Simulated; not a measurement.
# Mn, 2 atoms: a relaxation on CPU cores

Aim: to move Mn in a cell of 2 atoms to a minimum of the energy, and what it costs in time.

Method: DFT, PBE, PAW hard, scalar-relativistic, in a development build.

**1. The starting structure**

Symmetry: P4/nmm, No. 129, tetragonal system. The conventional cell has a = 3.009 Å, b = 3.009 Å, c = 3.009 Å, α = 90.00°, β = 90.00°, γ = 90.00°. Mn (site symmetry 4mm) is surrounded by 8 Mn at 2.54 to 2.68 Å.

Structure file:

```cif
data_structure
_symmetry_space_group_name_H-M 'P4/nmm:1'
_symmetry_Int_Tables_number 129
_cell_length_a 3.0090
_cell_length_b 3.0090
_cell_length_c 3.0090
_cell_angle_alpha 90.000
_cell_angle_beta 90.000
_cell_angle_gamma 90.000
_cell_volume 27.24
loop_
_atom_site_label
_atom_site_type_symbol
_atom_site_symmetry_multiplicity
_atom_site_Wyckoff_symbol
_atom_site_fract_x
_atom_site_fract_y
_atom_site_fract_z
_atom_site_occupancy
Mn1 Mn 2 c 0.50000 0.00000 0.73006 1
```

**2. Running it**

input.yaml reads:

```yaml
crystal:
  lattice:
    - [3.009, 0.0, 0.0]
    - [0.0, 3.009, 0.0]
    - [0.0, 0.0, 3.009]
  atoms:
    - { symbol: Mn, position: [0.0, 0.0, 0.0], spin: 4.0 }
    - { symbol: Mn, position: [0.5, 0.5, 0.53988], spin: 4.0 }
hamiltonian:
  xc: pbe
  pseudopotentials: { kind: paw }
  dispersion: none
kpoints:
  mp_grid: { kspacing: 0.15 }
magnetization:
  spin_polarized: true
relax: {}
scf:
  occupations: { method: fermi_dirac, width: "0.1 eV" }
```

Command:

```console
$ dft run input.yaml --threads 4 --max-ram=10GiB --backend cpu --events-out ev
```

Output is read from the event file ev (JSON lines; wall_s counts from the launch). This is an excerpt: events on set-up of hardware, phases and memory, routine notices, empty fields, the tables of k points, levels and occupations and some bookkeeping fields are left out, and numbers are rounded. The stream was stored slimmed: long arrays are kept only as their count, sum of squares and largest size, and of events that repeat many times not all were kept.

ev:

```text
{"event":"step_started","wall_s":0.172,"data":{"kind":"relax"}}
{"event":"scf_started","wall_s":0.208,"data":{"index":0,"role":"production"}}
{"event":"scf_iter","wall_s":3.246,"data":{"iter":1,"output_side_evaluated":false,"harris_foulkes_ev":-7798.805919,"e_count_term_ev":0.0,"delta":0.235536,"dr2_ev":1.247477,"dr2_mag_ev":10.340674,"dr2_mag_gated":true,"dr2_onsite_ev":0.605081,"dr2_onsite_gated":true,"dr2_pauli_tau_gated":false,"ethr_ev":0.004129,"mixer_reset":true,"mag_mub":3.000958,"minority_exchange_residual_ev":0.0,"beta_mag":0.3,"m_abs_mub":3.03977}}
{"event":"scf_done","wall_s":20.556,"data":{"n_iterations":11,"n_hpsi":436095,"n_hpsi_bands":0,"free_energy_ev":-7796.847493,"lagrangian_ev":-7796.847493,"components":{"e_band":-430.277867,"e_kinetic":1094.563631,"e_local":-4031.451492,"e_nonlocal":367.349749,"e_hartree":1227.855776,"e_xc":-299.673647,"e_vxc":-385.208466,"e_exx":0.0,"e_hubbard":0.0,"e_vhub":0.0,"e_paw":-2240.376452,"e_vpaw":68.75292,"e_augmentation_tail":-1.141e-05,"e_vtau":0.0,"e_constraint_dc":0.0,"e_ewald":-3914.950123,"e_disp":0.0,"e_smearing":-0.164923,"e_veff_alias":0.0,"e_penalty":0.0},"n_electrons":30.0,"spin_occupation_sums":[16.181705,13.818295],"spin_contamination":0.04022,"fermi_energy_ev":16.133893,"magnetization_mub":2.36341,"absolute_magnetization_mub":2.484532,"site_moments_mub":[1.200101,1.200101],"n_hpsi_outside_levels":7188,"missing_band_search":"none_missing","greatest_one_centre_occupation":{"electrons":0.998626,"limit":2.0,"site":1,"element":"Mn","l":0},"post_processed":false,"stopped_at_budget":false,"ns_held":false,"mixing_algorithm":"MSR1","scf_correction_max_component_ev_ang":1.813e-05,"dielectric_reading":{"verdict":"not_negative","readings":[{"re":0.703651,"abs_im":0.05525,"n_memories":6},{"re":0.621497,"abs_im":0.0,"n_memories":7},{"re":0.671675,"abs_im":0.0,"n_memories":7},{"re":0.672714,"abs_im":0.0,"n_memories":7}],"read_at":"this_close"}}}
{"event":"relax_step","wall_s":20.559,"data":{"step":1,"lagrangian_ev":-7796.847493,"delta_lagrangian_ev":0.0,"allowed_force_max_ev_ang":0.161376,"max_displacement_ang":0.0,"n_scf":11,"n_hpsi":436095,"n_hpsi_bands":0,"accepted":true,"positions_ang":[[0.0,0.0,0.0],[1.5045,1.5045,1.624499]],"forces_ev_ang":[[0.0,0.0,0.161376],[0.0,0.0,-0.161376]]}}
{"event":"density_extrapolation","wall_s":20.581,"data":{"scheme":"transplant","delta_rho_rms_e_ang3":0.23431,"sad_shift_rms_e_ang3":0.02366,"n_densities":0,"n_orbital_sets":0}}
{"event":"scf_started","wall_s":20.584,"data":{"index":1,"role":"production"}}
[... left out: 1 scf_done ...]
{"event":"relax_step","wall_s":32.401,"data":{"step":2,"lagrangian_ev":-7796.849681,"delta_lagrangian_ev":-0.002188,"allowed_force_max_ev_ang":0.150542,"max_displacement_ang":0.007006,"n_scf":6,"n_hpsi":287856,"n_hpsi_bands":0,"accepted":true,"positions_ang":[[0.0,0.0,0.007006],[1.5045,1.5045,1.617493]],"forces_ev_ang":[[0.0,0.0,0.150542],[0.0,0.0,-0.150542]],"looser_dr2_threshold_ev":1.628e-06}}
{"event":"density_extrapolation","wall_s":32.425,"data":{"scheme":"transplant","delta_rho_rms_e_ang3":0.233129,"sad_shift_rms_e_ang3":0.33019,"n_densities":0,"n_orbital_sets":0}}
[... left out: 1 scf_started, 1 scf_done ...]
{"event":"relax_step","wall_s":47.783,"data":{"step":3,"lagrangian_ev":-7796.851879,"delta_lagrangian_ev":-0.002198,"allowed_force_max_ev_ang":0.135201,"max_displacement_ang":0.09831,"n_scf":9,"n_hpsi":375328,"n_hpsi_bands":0,"accepted":true,"positions_ang":[[0.0,0.0,0.105314],[1.5045,1.5045,1.519185]],"forces_ev_ang":[[0.0,0.0,-0.135201],[0.0,0.0,0.135201]],"looser_dr2_threshold_ev":1.416e-06}}
{"event":"density_extrapolation","wall_s":47.806,"data":{"scheme":"transplant","delta_rho_rms_e_ang3":0.232066,"sad_shift_rms_e_ang3":0.157594,"n_densities":0,"n_orbital_sets":0}}
[... left out: 1 scf_started, 1 scf_done ...]
{"event":"relax_step","wall_s":60.726,"data":{"step":4,"lagrangian_ev":-7796.858394,"delta_lagrangian_ev":-0.006515,"allowed_force_max_ev_ang":0.004892,"max_displacement_ang":0.04672,"n_scf":7,"n_hpsi":314161,"n_hpsi_bands":0,"accepted":true,"positions_ang":[[0.0,0.0,0.0586],[1.5045,1.5045,1.565901]],"forces_ev_ang":[[0.0,0.0,0.004892],[0.0,0.0,-0.004892]],"looser_dr2_threshold_ev":1.474e-05}}
[... left out: 1 scf_started, 1 scf_done ...]
{"event":"relax_step","wall_s":68.444,"data":{"step":5,"lagrangian_ev":-7796.858394,"delta_lagrangian_ev":-8.4e-08,"allowed_force_max_ev_ang":0.004704,"max_displacement_ang":0.0,"n_scf":3,"n_hpsi":168834,"n_hpsi_bands":0,"accepted":true,"positions_ang":[[0.0,0.0,0.0586],[1.5045,1.5045,1.565901]],"forces_ev_ang":[[0.0,0.0,0.004704],[0.0,0.0,-0.004704]]}}
{"event":"nscf","wall_s":68.477,"data":{"n_k":288,"n_bands":23,"n_guard_bands":0,"n_alloc":4,"k_batch":1}}
{"event":"finished","wall_s":73.530,"data":{"n_iterations":3,"converged":true,"free_energy_ev":-7796.858394,"memory":{"peak_rss_gib":0.744385},"forces_ev_ang":[[0.0,0.0,0.004704],[0.0,0.0,-0.004704]]}}
{"event":"step_finished","wall_s":73.539,"data":{"kind":"relax"}}
{"event":"step_started","wall_s":73.539,"data":{"kind":"adjacent_minimum_relaxation"}}
[... left out: 5 scf_started, 5 scf_done ...]
{"event":"product_warning","wall_s":219.642,"data":{"kind":"earlier_file_set_aside","aside":"out.frames.18edac4e02f0b714.xyz.replaced","message":"this relaxation goes on in a lower state, on which the single point at its end closed (end_state_compared): out.frames.18edac4e02f0b714.xyz holds labels of the higher one, and is kept as out.frames.18edac4e02f0b714.xyz.replaced"}}
{"event":"scf_started","wall_s":219.674,"data":{"index":10,"role":"production"}}
[... left out: 1 scf_iter ...]
{"event":"scf_done","wall_s":237.919,"data":{"n_iterations":3,"n_hpsi":236068,"n_hpsi_bands":0,"free_energy_ev":-7797.277892,"lagrangian_ev":-7797.277892,"components":{"e_band":-424.104062,"e_kinetic":1099.212125,"e_local":-4035.846621,"e_nonlocal":370.272332,"e_hartree":1231.04595,"e_xc":-301.313973,"e_vxc":-387.345606,"e_exx":0.0,"e_hubbard":0.0,"e_vhub":0.0,"e_paw":-2242.015279,"e_vpaw":67.511233,"e_augmentation_tail":-1.321e-05,"e_vtau":0.0,"e_constraint_dc":0.0,"e_ewald":-3918.517846,"e_disp":0.0,"e_smearing":-0.114567,"e_veff_alias":1.819e-12,"e_penalty":0.0},"n_electrons":30.0,"spin_occupation_sums":[14.999991,15.000009],"spin_contamination":2.532415,"fermi_energy_ev":16.983709,"magnetization_mub":-1.756e-05,"absolute_magnetization_mub":6.199048,"site_moments_mub":[-2.942513,2.942495],"n_hpsi_outside_levels":3774,"missing_band_search":"none_missing","greatest_one_centre_occupation":{"electrons":0.999248,"limit":2.0,"site":0,"element":"Mn","l":0},"post_processed":false,"stopped_at_budget":false,"ns_held":false,"mixing_algorithm":"MSR1","scf_correction_max_component_ev_ang":8.739e-07,"dielectric_reading":{"why":"too_few_readings"}}}
{"event":"relax_step","wall_s":237.924,"data":{"step":6,"lagrangian_ev":-7797.277892,"delta_lagrangian_ev":-0.419497,"allowed_force_max_ev_ang":0.008256,"max_displacement_ang":0.0,"n_scf":3,"n_hpsi":236068,"n_hpsi_bands":0,"accepted":true,"positions_ang":[[0.0,0.0,0.0586],[1.5045,1.5045,1.565901]],"forces_ev_ang":[[0.0,0.0,0.008256],[0.0,0.0,-0.008257]]}}
{"event":"nscf","wall_s":237.970,"data":{"n_k":288,"n_bands":23,"n_guard_bands":0,"n_alloc":4,"k_batch":1}}
{"event":"finished","wall_s":244.645,"data":{"n_iterations":3,"converged":true,"free_energy_ev":-7797.277892,"memory":{"peak_rss_gib":2.171448},"forces_ev_ang":[[0.0,0.0,0.008256],[0.0,0.0,-0.008257]]}}
{"event":"step_finished","wall_s":244.664,"data":{"kind":"adjacent_minimum_relaxation"}}
```

Caution: the run may have ended on a state that is not the lowest.

It took 4.1 min on 4 threads of Arm Neoverse V2 (Grace), shared host; peak memory 2.2 GiB. 

**3. Derived from the events**

Where the time went, from the events:

| stage | seconds | share (%) |
| --- | --- | --- |
| start-up | 0.21 | 0 |
| first SCF | 20 | 8 |
| all after it | 220 | 92 |

Step by step:

| step | energy change (eV) | largest force (eV/Å) | seconds |
| --- | --- | --- | --- |
| 1 | 0.0000 | 0.1614 | 21 |
| 2 | -0.0022 | 0.1505 | 32 |
| 3 | -0.0044 | 0.1352 | 48 |
| 4 | -0.0109 | 0.0049 | 61 |
| 5 | -0.0109 | 0.0047 | 68 |
| 6 | -0.4304 | 0.0083 | 240 |

**4. Results**

```
                              quantity                                                        value
                           free energy                           -7797.2779 eV (-3898.6389 eV/atom)
                  electrons solved for                                                           30
                     SCF passes in all                                                           67
      total and absolute magnetisation                                                0.00, 6.20 μB
                          site moments                                         Mn -2.94 to +2.94 μB
                         largest force                                                   0.008 eV/Å
energy from the first step to the last      -215.2 meV/atom (a search of other states lies between)
                             wall time  4.1 min (4 threads of Arm Neoverse V2 (Grace), shared host)
```

**Reading.** Of the time up to the last event, 92 % went to the work after the first SCF. The moments cancel; this is the state that this run reached, after the program's own search of nearby states. In 6 steps the largest force moved from 0.161 to 0.008 eV/Å.
